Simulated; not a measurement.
**Cu started in the widest void in zincblende ZnSe, 65 atoms, charge +1**

How high is the barrier for this jump? The start is relaxed, a band joins it to the far end, and PBEsol and HSE06 are the levels used.

All numbers are computed with an electronic-structure code (PAW, plane waves).

### Step 1. The system as built

65 atoms (32 Zn, 32 Se, 1 Cu); a = 11.267 Å, b = 11.267 Å, c = 11.267 Å, α = 90.00°, β = 90.00°, γ = 90.00°. All atoms were shaken off their sites by about 0.02 Å along each axis. Defect site 1: (0.500, 0.500, 0.750).

Steps to follow: (2) PBEsol relaxation at the single k point (¼, ¼, ¼), on 1 × NVIDIA GB200 with 8 threads of Arm Neoverse-V2; (3) HSE06 single point at the single k point (¼, ¼, ¼), on 1 × NVIDIA GB200 with 8 threads of Arm Neoverse-V2; (4) PBEsol band at the single k point (¼, ¼, ¼), on 1 × NVIDIA GB200 with 8 threads of Arm Neoverse-V2; (5) HSE06 single point at the single k point (¼, ¼, ¼), on 1 × NVIDIA GB200 with 8 threads of Arm Neoverse-V2.

### Step 2. PBEsol relaxation in the fixed cell

Contents of in.yaml:

```yaml
crystal:
  lattice:
    - [11.266746, 0.000000, 0.000000]
    - [0.000000, 11.266746, 0.000000]
    - [0.000000, 0.000000, 11.266746]
  atoms:
    - { symbol: Zn, position: [0.997519, 0.999104, 0.000877] }
    - { symbol: Zn, position: [0.999974, 0.001954, 0.499533] }
    - { symbol: Zn, position: [0.999847, 0.500094, 0.998621] }
    - { symbol: Zn, position: [0.000613, 0.498516, 0.497479] }
    - { symbol: Zn, position: [0.501030, 0.998141, 0.999757] }
    - { symbol: Zn, position: [0.500407, 0.998334, 0.499152] }
    - { symbol: Zn, position: [0.496164, 0.501497, 0.999985] }
    - { symbol: Zn, position: [0.501950, 0.498016, 0.501040] }
    - { symbol: Zn, position: [0.247435, 0.249448, 0.001758] }
    - { symbol: Zn, position: [0.249384, 0.251243, 0.503020] }
    - { symbol: Zn, position: [0.251381, 0.745632, 0.000078] }
    - { symbol: Zn, position: [0.246878, 0.749166, 0.500653] }
    - { symbol: Zn, position: [0.752368, 0.249782, 0.999978] }
    - { symbol: Zn, position: [0.751778, 0.247832, 0.502259] }
    - { symbol: Zn, position: [0.753181, 0.748090, 0.000631] }
    - { symbol: Zn, position: [0.750020, 0.749757, 0.501085] }
    - { symbol: Zn, position: [0.249205, 0.999500, 0.252853] }
    - { symbol: Zn, position: [0.250451, 0.999849, 0.747793] }
    - { symbol: Zn, position: [0.251810, 0.499783, 0.249904] }
    - { symbol: Zn, position: [0.250691, 0.497953, 0.749844] }
    - { symbol: Zn, position: [0.749221, 0.000738, 0.251931] }
    - { symbol: Zn, position: [0.750240, 0.995993, 0.747512] }
    - { symbol: Zn, position: [0.748849, 0.498571, 0.249283] }
    - { symbol: Zn, position: [0.750644, 0.499322, 0.746275] }
    - { symbol: Zn, position: [0.999914, 0.252110, 0.250647] }
    - { symbol: Zn, position: [0.999473, 0.250164, 0.756760] }
    - { symbol: Zn, position: [0.001281, 0.749259, 0.250143] }
    - { symbol: Zn, position: [0.999759, 0.745863, 0.749684] }
    - { symbol: Zn, position: [0.503698, 0.247891, 0.251771] }
    - { symbol: Zn, position: [0.499379, 0.251649, 0.747353] }
    - { symbol: Zn, position: [0.498315, 0.746983, 0.248515] }
    - { symbol: Zn, position: [0.497162, 0.749032, 0.745458] }
    - { symbol: Se, position: [0.125350, 0.124675, 0.123454] }
    - { symbol: Se, position: [0.125857, 0.126299, 0.624565] }
    - { symbol: Se, position: [0.126135, 0.626314, 0.125491] }
    - { symbol: Se, position: [0.129028, 0.623921, 0.627906] }
    - { symbol: Se, position: [0.625016, 0.127941, 0.125430] }
    - { symbol: Se, position: [0.626329, 0.122837, 0.626797] }
    - { symbol: Se, position: [0.629283, 0.625834, 0.126747] }
    - { symbol: Se, position: [0.625150, 0.625550, 0.628969] }
    - { symbol: Se, position: [0.374742, 0.375792, 0.126628] }
    - { symbol: Se, position: [0.372841, 0.374728, 0.626332] }
    - { symbol: Se, position: [0.375687, 0.878302, 0.122452] }
    - { symbol: Se, position: [0.376392, 0.872889, 0.627962] }
    - { symbol: Se, position: [0.878046, 0.376323, 0.124463] }
    - { symbol: Se, position: [0.878354, 0.377962, 0.623204] }
    - { symbol: Se, position: [0.875915, 0.875671, 0.124408] }
    - { symbol: Se, position: [0.869557, 0.875518, 0.625793] }
    - { symbol: Se, position: [0.376406, 0.124542, 0.378915] }
    - { symbol: Se, position: [0.375761, 0.123399, 0.876082] }
    - { symbol: Se, position: [0.375263, 0.624961, 0.372544] }
    - { symbol: Se, position: [0.375616, 0.626967, 0.876789] }
    - { symbol: Se, position: [0.874480, 0.124286, 0.373311] }
    - { symbol: Se, position: [0.874773, 0.125705, 0.874643] }
    - { symbol: Se, position: [0.874596, 0.625520, 0.373916] }
    - { symbol: Se, position: [0.873008, 0.626780, 0.875683] }
    - { symbol: Se, position: [0.126530, 0.374460, 0.375040] }
    - { symbol: Se, position: [0.119614, 0.374951, 0.875370] }
    - { symbol: Se, position: [0.127382, 0.875813, 0.377188] }
    - { symbol: Se, position: [0.127931, 0.873385, 0.875969] }
    - { symbol: Se, position: [0.626281, 0.377609, 0.374620] }
    - { symbol: Se, position: [0.624974, 0.377196, 0.873888] }
    - { symbol: Se, position: [0.623565, 0.877549, 0.378773] }
    - { symbol: Se, position: [0.624172, 0.871876, 0.879138] }
    - { symbol: Cu, position: [0.498182, 0.502053, 0.749017] }
  symmetry: { detect: false }
kpoints:
  mp_grid: { grid: [1, 1, 1], shift: [0.25, 0.25, 0.25] }
hamiltonian:
  xc: pbesol
total_charge: 1
scf:
  occupations: { method: fermi_dirac, width: 0.01 }
relax:
  f_tol: 0.03
  max_steps: 80
  escape_saddle: false
  adjacent_minimum: "off"
output:
  forces: true
  eigenvalues: true
  populations: true
  charged_corrections: { epsilon: 8.6 }
```

On the command line:

```console
$ dft run in.yaml --threads 8 --pin off --max-ram 118750MiB --runs-dir r --events-out ev --progress --plain --backend cuda --devices 0, --max-vram 170GiB
```

Only the run's report was kept, not its log:

| item | value |
| --- | --- |
| plane waves | 28017 |
| k points | 1 |
| bands | 549 |
| electrons | 914 |
| SCF iterations of the last step | 7 |
| free energy (eV) | -285201.9714 |
| E at zero smearing (eV) | -285201.9714 |
| Fermi energy (eV) | 8.099 |
| largest force (eV/Å) | 0.021 on atom 65 |
| monopole term (eV) | 0.211 |

Wall time 6.5 s (1 × NVIDIA GB200 with 8 threads of Arm Neoverse-V2, shared host); peak host memory 2.1 GiB.

Recorded steps of the relaxation:

| accepted step | energy change (eV) | largest force component (eV/Å) | SCF cycles |
| --- | --- | --- | --- |
| 1 | 0.000 | 0.728 | 8 |
| 2 | -0.558 | 0.334 | 7 |
| 3 | -0.655 | 0.074 | 7 |
| 4 | -0.662 | 0.034 | 8 |
| 5 | -0.664 | 0.019 | 7 |

Largest shifts, less the median shift:

| atom | shift (Å) | dx | dy | dz |
| --- | --- | --- | --- | --- |
| Zn11 | 0.166 | -0.082 | 0.124 | 0.075 |
| Zn10 | 0.155 | -0.063 | -0.091 | -0.109 |
| Zn16 | 0.144 | 0.084 | 0.080 | -0.085 |
| Zn13 | 0.112 | 0.052 | -0.067 | 0.074 |
| Zn32 | 0.089 | 0.040 | 0.057 | 0.055 |
| Zn26 | 0.076 | 0.013 | 0.005 | -0.075 |
| Zn30 | 0.076 | 0.014 | -0.066 | 0.034 |
| Se40 | 0.076 | 0.029 | 0.016 | -0.068 |

Distances from the placed atom Cu65:

| atom | before (Å) | after (Å) | own shift (Å) |
| --- | --- | --- | --- |
| Se42 | 2.442 | 2.473 | 0.054 |
| Se40 | 2.411 | 2.477 | 0.071 |
| Se52 | 2.441 | 2.484 | 0.028 |
| Se62 | 2.449 | 2.495 | 0.063 |
| Zn8 | 2.795 | 2.837 | 0.058 |
| Zn20 | 2.789 | 2.845 | 0.052 |
| Zn30 | 2.821 | 2.861 | 0.077 |
| Zn32 | 2.783 | 2.866 | 0.090 |

Top filled level 6.967 eV, lowest empty level 9.224 eV: 2.26 eV apart at the single k point (¼, ¼, ¼).

### Step 3. HSE06 single point

Contents of in.yaml:

```yaml
crystal:
  lattice:
    - [11.266746, 0.000000, 0.000000]
    - [0.000000, 11.266746, 0.000000]
    - [0.000000, 0.000000, 11.266746]
  atoms:
    - { symbol: Zn, position: [0.000219, 0.999996, 0.000756] }
    - { symbol: Zn, position: [0.000198, 0.999776, 0.499897] }
    - { symbol: Zn, position: [0.000501, 0.500037, 0.999740] }
    - { symbol: Zn, position: [0.000294, 0.499923, 0.501223] }
    - { symbol: Zn, position: [0.500502, 0.000129, 0.999737] }
    - { symbol: Zn, position: [0.500151, 0.999952, 0.501221] }
    - { symbol: Zn, position: [0.500284, 0.499926, 0.004771] }
    - { symbol: Zn, position: [0.500448, 0.499953, 0.496471] }
    - { symbol: Zn, position: [0.249794, 0.249405, 0.001016] }
    - { symbol: Zn, position: [0.243478, 0.243234, 0.493712] }
    - { symbol: Zn, position: [0.243860, 0.756683, 0.007129] }
    - { symbol: Zn, position: [0.249800, 0.750361, 0.500176] }
    - { symbol: Zn, position: [0.756672, 0.243876, 0.006906] }
    - { symbol: Zn, position: [0.750824, 0.249427, 0.500152] }
    - { symbol: Zn, position: [0.750963, 0.750556, 0.001228] }
    - { symbol: Zn, position: [0.757182, 0.756948, 0.493874] }
    - { symbol: Zn, position: [0.249843, 0.999780, 0.250317] }
    - { symbol: Zn, position: [0.251143, 0.999897, 0.750302] }
    - { symbol: Zn, position: [0.251093, 0.499928, 0.250570] }
    - { symbol: Zn, position: [0.246473, 0.499798, 0.750497] }
    - { symbol: Zn, position: [0.750630, 0.000026, 0.250409] }
    - { symbol: Zn, position: [0.749484, 0.000180, 0.750626] }
    - { symbol: Zn, position: [0.749485, 0.500041, 0.250651] }
    - { symbol: Zn, position: [0.754608, 0.500080, 0.750454] }
    - { symbol: Zn, position: [0.000136, 0.249385, 0.250323] }
    - { symbol: Zn, position: [0.000358, 0.250677, 0.750477] }
    - { symbol: Zn, position: [0.000398, 0.750275, 0.250505] }
    - { symbol: Zn, position: [0.000532, 0.749079, 0.750710] }
    - { symbol: Zn, position: [0.500225, 0.250764, 0.250519] }
    - { symbol: Zn, position: [0.500378, 0.245835, 0.750751] }
    - { symbol: Zn, position: [0.500397, 0.749102, 0.250659] }
    - { symbol: Zn, position: [0.500470, 0.754102, 0.750697] }
    - { symbol: Se, position: [0.124912, 0.124480, 0.125267] }
    - { symbol: Se, position: [0.124274, 0.123871, 0.626103] }
    - { symbol: Se, position: [0.124554, 0.623701, 0.125864] }
    - { symbol: Se, position: [0.125053, 0.625021, 0.624853] }
    - { symbol: Se, position: [0.624103, 0.124250, 0.125834] }
    - { symbol: Se, position: [0.625463, 0.124606, 0.624757] }
    - { symbol: Se, position: [0.625646, 0.625302, 0.125443] }
    - { symbol: Se, position: [0.627469, 0.626998, 0.623297] }
    - { symbol: Se, position: [0.374459, 0.374105, 0.125363] }
    - { symbol: Se, position: [0.372470, 0.371766, 0.622568] }
    - { symbol: Se, position: [0.376408, 0.875357, 0.125915] }
    - { symbol: Se, position: [0.374624, 0.874633, 0.624746] }
    - { symbol: Se, position: [0.875729, 0.375956, 0.125908] }
    - { symbol: Se, position: [0.875165, 0.374125, 0.624730] }
    - { symbol: Se, position: [0.875343, 0.874948, 0.125528] }
    - { symbol: Se, position: [0.875822, 0.875398, 0.626621] }
    - { symbol: Se, position: [0.375940, 0.123898, 0.374417] }
    - { symbol: Se, position: [0.374491, 0.124531, 0.875775] }
    - { symbol: Se, position: [0.374595, 0.625114, 0.375333] }
    - { symbol: Se, position: [0.373231, 0.626767, 0.877499] }
    - { symbol: Se, position: [0.875089, 0.124555, 0.375147] }
    - { symbol: Se, position: [0.875600, 0.124254, 0.874301] }
    - { symbol: Se, position: [0.875689, 0.623695, 0.374648] }
    - { symbol: Se, position: [0.875266, 0.625306, 0.875935] }
    - { symbol: Se, position: [0.124188, 0.375614, 0.374398] }
    - { symbol: Se, position: [0.125031, 0.374146, 0.875736] }
    - { symbol: Se, position: [0.125019, 0.874703, 0.375132] }
    - { symbol: Se, position: [0.124523, 0.875368, 0.874241] }
    - { symbol: Se, position: [0.625576, 0.374106, 0.375238] }
    - { symbol: Se, position: [0.626961, 0.373145, 0.877222] }
    - { symbol: Se, position: [0.624014, 0.875383, 0.374601] }
    - { symbol: Se, position: [0.625772, 0.874855, 0.875937] }
    - { symbol: Cu, position: [0.498937, 0.499781, 0.748285] }
  symmetry: { detect: false }
kpoints:
  mp_grid: { grid: [1, 1, 1], shift: [0.25, 0.25, 0.25] }
hamiltonian:
  xc: hse06
total_charge: 1
scf:
  occupations: { method: fermi_dirac, width: 0.01 }
output:
  forces: true
  eigenvalues: true
  populations: true
  charged_corrections: { epsilon: 8.6 }
  eigenstates: { kpoints: [[0.25, 0.25, 0.25]], e_range: [-6.0, 6.0], localisation: true }
```

On the command line:

```console
$ dft run in.yaml --threads 8 --pin off --max-ram 118750MiB --runs-dir r --events-out ev --progress --plain --backend cuda --devices 0, --max-vram 170GiB
```

The log of this run was not kept. Its report gave:

| item | value |
| --- | --- |
| plane waves | 28017 |
| k points | 1 |
| bands | 549 |
| electrons | 914 |
| SCF iterations | 22 |
| outer exchange loops | 3 |
| free energy (eV) | -287948.4464 |
| E at zero smearing (eV) | -287948.4464 |
| Fermi energy (eV) | 8.157 |
| largest force (eV/Å) | 0.093 on atom 20 |
| monopole term (eV) | 0.211 |

Run time: 44 s. Hardware: 1 × NVIDIA GB200 with 8 threads of Arm Neoverse-V2, shared host; peak host memory 5.4 GiB.

Spacing of the frontier levels at the single k point (¼, ¼, ¼): 3.48 eV (6.415 to 9.893 eV).

The states next to the gap (eigenstates.tsv), from the top filled level:

| level (eV) | spin | filling | atoms sharing it | main element | its share | largest atom |
| --- | --- | --- | --- | --- | --- | --- |
| -0.57 | both | 2.00 | 24.8 | Se | 0.66 | Cu65 (0.11) |
| -0.43 | both | 2.00 | 42.4 | Se | 0.77 | – |
| -0.38 | both | 2.00 | 41.3 | Se | 0.73 | – |
| -0.38 | both | 2.00 | 41.2 | Se | 0.73 | – |
| 0.00 | both | 2.00 | 48.2 | Se | 0.76 | – |
| 0.00 | both | 2.00 | 48.1 | Se | 0.76 | – |
| 3.48 | both | 0.00 | 43.8 | Zn | 0.51 | – |
| 3.80 | both | 0.00 | 45.6 | Zn | 0.54 | – |

Forces by HSE06 reach 0.09 eV/Å at most on these atoms (on Zn20).

### Step 4. Nudged elastic band for the jump

Edit in.yaml of step 3 so:

```diff
@@ -75,3 +75,3 @@
 hamiltonian:
-  xc: hse06
+  xc: pbesol
 total_charge: 1
@@ -79,7 +79,72 @@
   occupations: { method: fermi_dirac, width: 0.01 }
-output:
-  forces: true
-  eigenvalues: true
-  populations: true
-  charged_corrections: { epsilon: 8.6 }
-  eigenstates: { kpoints: [[0.25, 0.25, 0.25]], e_range: [-6.0, 6.0], localisation: true }
+neb:
+  images: 5
+  f_tol: 0.06
+  max_iterations: 90
+  relax_end_points: true
+  final_atoms:
+    - { symbol: Zn, position: [0.000219, 0.999996, 0.000756] }
+    - { symbol: Zn, position: [0.000198, 0.999776, 0.499897] }
+    - { symbol: Zn, position: [0.000501, 0.500037, 0.999740] }
+    - { symbol: Zn, position: [0.000294, 0.499923, 0.501223] }
+    - { symbol: Zn, position: [0.500502, 0.000129, 0.999737] }
+    - { symbol: Zn, position: [0.500151, 0.999952, 0.501221] }
+    - { symbol: Zn, position: [0.500284, 0.499926, 0.004771] }
+    - { symbol: Zn, position: [0.500448, 0.499953, 0.496471] }
+    - { symbol: Zn, position: [0.249794, 0.249405, 0.001016] }
+    - { symbol: Zn, position: [0.243478, 0.243234, 0.493712] }
+    - { symbol: Zn, position: [0.243860, 0.756683, 0.007129] }
+    - { symbol: Zn, position: [0.249800, 0.750361, 0.500176] }
+    - { symbol: Zn, position: [0.756672, 0.243876, 0.006906] }
+    - { symbol: Zn, position: [0.750824, 0.249427, 0.500152] }
+    - { symbol: Zn, position: [0.750963, 0.750556, 0.001228] }
+    - { symbol: Zn, position: [0.757182, 0.756948, 0.493874] }
+    - { symbol: Zn, position: [0.249843, 0.999780, 0.250317] }
+    - { symbol: Zn, position: [0.251143, 0.999897, 0.750302] }
+    - { symbol: Zn, position: [0.251093, 0.499928, 0.250570] }
+    - { symbol: Zn, position: [0.246473, 0.499798, 0.750497] }
+    - { symbol: Zn, position: [0.750630, 0.000026, 0.250409] }
+    - { symbol: Zn, position: [0.749484, 0.000180, 0.750626] }
+    - { symbol: Zn, position: [0.749485, 0.500041, 0.250651] }
+    - { symbol: Zn, position: [0.754608, 0.500080, 0.750454] }
+    - { symbol: Zn, position: [0.000136, 0.249385, 0.250323] }
+    - { symbol: Zn, position: [0.000358, 0.250677, 0.750477] }
+    - { symbol: Zn, position: [0.000398, 0.750275, 0.250505] }
+    - { symbol: Zn, position: [0.000532, 0.749079, 0.750710] }
+    - { symbol: Zn, position: [0.500225, 0.250764, 0.250519] }
+    - { symbol: Zn, position: [0.500378, 0.245835, 0.750751] }
+    - { symbol: Zn, position: [0.500397, 0.749102, 0.250659] }
+    - { symbol: Zn, position: [0.500470, 0.754102, 0.750697] }
+    - { symbol: Se, position: [0.124912, 0.124480, 0.125267] }
+    - { symbol: Se, position: [0.124274, 0.123871, 0.626103] }
+    - { symbol: Se, position: [0.124554, 0.623701, 0.125864] }
+    - { symbol: Se, position: [0.125053, 0.625021, 0.624853] }
+    - { symbol: Se, position: [0.624103, 0.124250, 0.125834] }
+    - { symbol: Se, position: [0.625463, 0.124606, 0.624757] }
+    - { symbol: Se, position: [0.625646, 0.625302, 0.125443] }
+    - { symbol: Se, position: [0.627469, 0.626998, 0.623297] }
+    - { symbol: Se, position: [0.374459, 0.374105, 0.125363] }
+    - { symbol: Se, position: [0.372470, 0.371766, 0.622568] }
+    - { symbol: Se, position: [0.376408, 0.875357, 0.125915] }
+    - { symbol: Se, position: [0.374624, 0.874633, 0.624746] }
+    - { symbol: Se, position: [0.875729, 0.375956, 0.125908] }
+    - { symbol: Se, position: [0.875165, 0.374125, 0.624730] }
+    - { symbol: Se, position: [0.875343, 0.874948, 0.125528] }
+    - { symbol: Se, position: [0.875822, 0.875398, 0.626621] }
+    - { symbol: Se, position: [0.375940, 0.123898, 0.374417] }
+    - { symbol: Se, position: [0.374491, 0.124531, 0.875775] }
+    - { symbol: Se, position: [0.374595, 0.625114, 0.375333] }
+    - { symbol: Se, position: [0.373231, 0.626767, 0.877499] }
+    - { symbol: Se, position: [0.875089, 0.124555, 0.375147] }
+    - { symbol: Se, position: [0.875600, 0.124254, 0.874301] }
+    - { symbol: Se, position: [0.875689, 0.623695, 0.374648] }
+    - { symbol: Se, position: [0.875266, 0.625306, 0.875935] }
+    - { symbol: Se, position: [0.124188, 0.375614, 0.374398] }
+    - { symbol: Se, position: [0.125031, 0.374146, 0.875736] }
+    - { symbol: Se, position: [0.125019, 0.874703, 0.375132] }
+    - { symbol: Se, position: [0.124523, 0.875368, 0.874241] }
+    - { symbol: Se, position: [0.625576, 0.374106, 0.375238] }
+    - { symbol: Se, position: [0.626961, 0.373145, 0.877222] }
+    - { symbol: Se, position: [0.624014, 0.875383, 0.374601] }
+    - { symbol: Se, position: [0.625772, 0.874855, 0.875937] }
+    - { symbol: Cu, position: [0.623937, 0.624781, 0.873285] }
```

On the command line:

```console
$ dft run in.yaml --threads 8 --pin off --max-ram 118750MiB --runs-dir r --events-out ev --progress --plain --backend cuda --devices 0, --max-vram 170GiB
```

From the report of the run (the log itself wasn't saved):

| item | value |
| --- | --- |
| plane waves | 28017 |
| k points | 1 |
| bands | 549 |
| electrons | 914 |
| SCF iterations of the last step | 7 |
| free energy (eV) | -285201.7222 |
| E at zero smearing (eV) | -285201.7222 |
| Fermi energy (eV) | 8.022 |
| largest force (eV/Å) | 0.019 on atom 52 |

Run time: 71 s. Hardware: 1 × NVIDIA GB200 with 8 threads of Arm Neoverse-V2, shared host; peak host memory 3.3 GiB.

Images of the final band:

| image | path (Å) | energy (eV) | Cu65: x | y | z (Å) |
| --- | --- | --- | --- | --- | --- |
| 0 | 0.00 | 0.000 | 5.615 | 5.617 | 8.431 |
| 1 | 0.82 | 0.087 | 6.062 | 6.059 | 8.882 |
| 2 | 1.64 | 0.168 | 6.505 | 6.514 | 9.336 |
| 3 | 2.47 | 0.250 | 6.893 | 7.000 | 9.818 |
| 4 | 3.30 | 0.149 | 6.551 | 7.499 | 10.321 |
| 5 | 4.13 | 0.047 | 6.109 | 7.960 | 10.783 |
| 6 | 4.96 | 0.000 | 5.636 | 8.403 | 11.226 |

At the highest image the nearest atoms to Cu65 are Zn32 at 2.52 Å, Zn7 at 2.52 Å, Zn24 at 2.58 Å, Zn15 at 2.64 Å, Se52 at 2.65 Å.

The barrier read from these images is 0.25 eV, at the single k point (¼, ¼, ¼) in a cell of 65 atoms.

(Continued in part 2 of 2.)
